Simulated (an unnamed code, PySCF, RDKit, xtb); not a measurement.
# Si2NHClF: from the formula to a structure

Given the formula Si2NHClF and nothing else, which arrangement of the atoms is the most stable in the gas at 298.15 K, and what are its properties?

The funnel: GFN2-xTB relaxations, single points with a density functional, relaxations at B3LYP-D3(BJ)/def2-SVP, harmonic vibrations, and a last energy at a higher level. All values are calculated.

10 further runs of the same task are left out: 10 set aside as unsound or not needed.

## Step 1: Drawing up candidates

All bonding patterns within simple valence rules are listed by program: one Lewis structure each, at most two rings and one unusual centre or charged pair. O–O, O–halogen and N–halogen bonds and N–N–N chains are not drawn. That gives 29 candidates.

c030 F/[Si](Cl)=N/[SiH]; c149 F/[SiH]=N/[Si]Cl (triplet); c189 F[Si@]1(Cl)N=[SiH]1; c190 F[Si@]1(Cl)N[Si]1; c224 N=[Si](Cl)[Si]F (triplet); c290 F[Si]1=[Si](Cl)N1; c300 N#[Si-](F)[SiH+]Cl; c380 N=[Si](Cl)[Si]F; c384 F/[SiH]=N\[Si]Cl (triplet); c435 F/[SiH]=N/[Si]Cl; c488 F/[Si](Cl)=N\[SiH]; c496 N#[Si][Si@H](F)Cl; c519 F[Si@H](Cl)N=[Si]; c523 F/[Si](Cl)=N/[SiH] (triplet); c566 N=[Si](F)[Si]Cl (triplet); c587 F[Si]/N=[SiH]\Cl; c601 F[Si@H](Cl)N=[Si] (triplet); c611 F[Si]/N=[SiH]/Cl; c624 N=[Si]=[Si](F)Cl; c641 F[Si]/N=[SiH]\Cl (triplet); c687 F[Si@]1(Cl)N[Si]1 (triplet); c750 F[Si]1=N[Si@@H]1Cl; c869 N#[Si-](Cl)[SiH+]F; c876 F/[Si](Cl)=N\[SiH] (triplet); c908 F[Si@@H]1N=[Si]1Cl; c943 N#[SiH-][Si+](F)Cl; c981 F/[SiH]=N\[Si]Cl; c986 F[Si]/N=[SiH]/Cl (triplet); c995 N=[Si](F)[Si]Cl.

Candidates are built by distance geometry, with a force field where one applies, in up to four conformers (letters a to d). 5 starts with atoms placed at random are added, to find patterns that the rules miss.

**Question.** With final energies at CCSD(T)/def2-SVP + MP2/def2-TZVPP - MP2/def2-SVP, which structure will this search put lowest in free energy, and by what margin?

| quantity | value |
| --- | --- |
| lowest structure found | F[Si@H](Cl)N=[Si], singlet, C1 |
| next finalist | [F][Si][NH][Si][Cl] ‡, singlet, 21.8 kcal/mol higher in G |
| share at equilibrium, among the finalists | 100.0 % |
| harmonic wavenumbers, lowest and highest (B3LYP-D3(BJ)/def2-SVP) | 84 and 2303 cm⁻¹ |
| rotational constants, same geometry | 0.1358, 0.04732, 0.03732 cm⁻¹ |
| dipole moment (PBE0/def2-TZVPD) | 3.60 D |
| HOMO energy (PBE0/def2-TZVPD) | -8.68 eV |
| LUMO energy (PBE0/def2-TZVPD) | -2.28 eV |
| HOMO–LUMO gap (PBE0/def2-TZVPD) | 6.40 eV |
| lowest excitation (TD-B3LYP/def2-SVPD) | 4.71 eV (f = 0.000) |
| strongest of the states computed, same level | 6.29 eV (f = 0.106) |
| lowest triplet excitation, same level, Tamm-Dancoff | 4.03 eV |
| vertical ionisation energy | 10.54 eV |
| vertical electron affinity | 0.52 eV |
| vertical triplet less singlet | +4.05 eV |

`F[Si@H](Cl)N=[Si]` comes out lowest. Among the finalists first place is clear (21.8 kcal/mol); structures outside the list aren't covered. B3LYP-D3(BJ)/def2-SVP, HF/def2-SVP and MP2/def2-SVP already put its bonding pattern lowest among the structures in one piece. One minimum inside the window was never screened. Lowest found is not proven lowest: the search is finite, and each finalist counts with one conformer. Patterns outside the rules of the enumeration were met only by chance. The lowest isomer need not be the one that is made and kept in a bottle, which depends on barriers.

‡ marks the bonded skeleton alone, with all bonds drawn single: no Lewis structure was assigned that passes a check against the bond lengths.
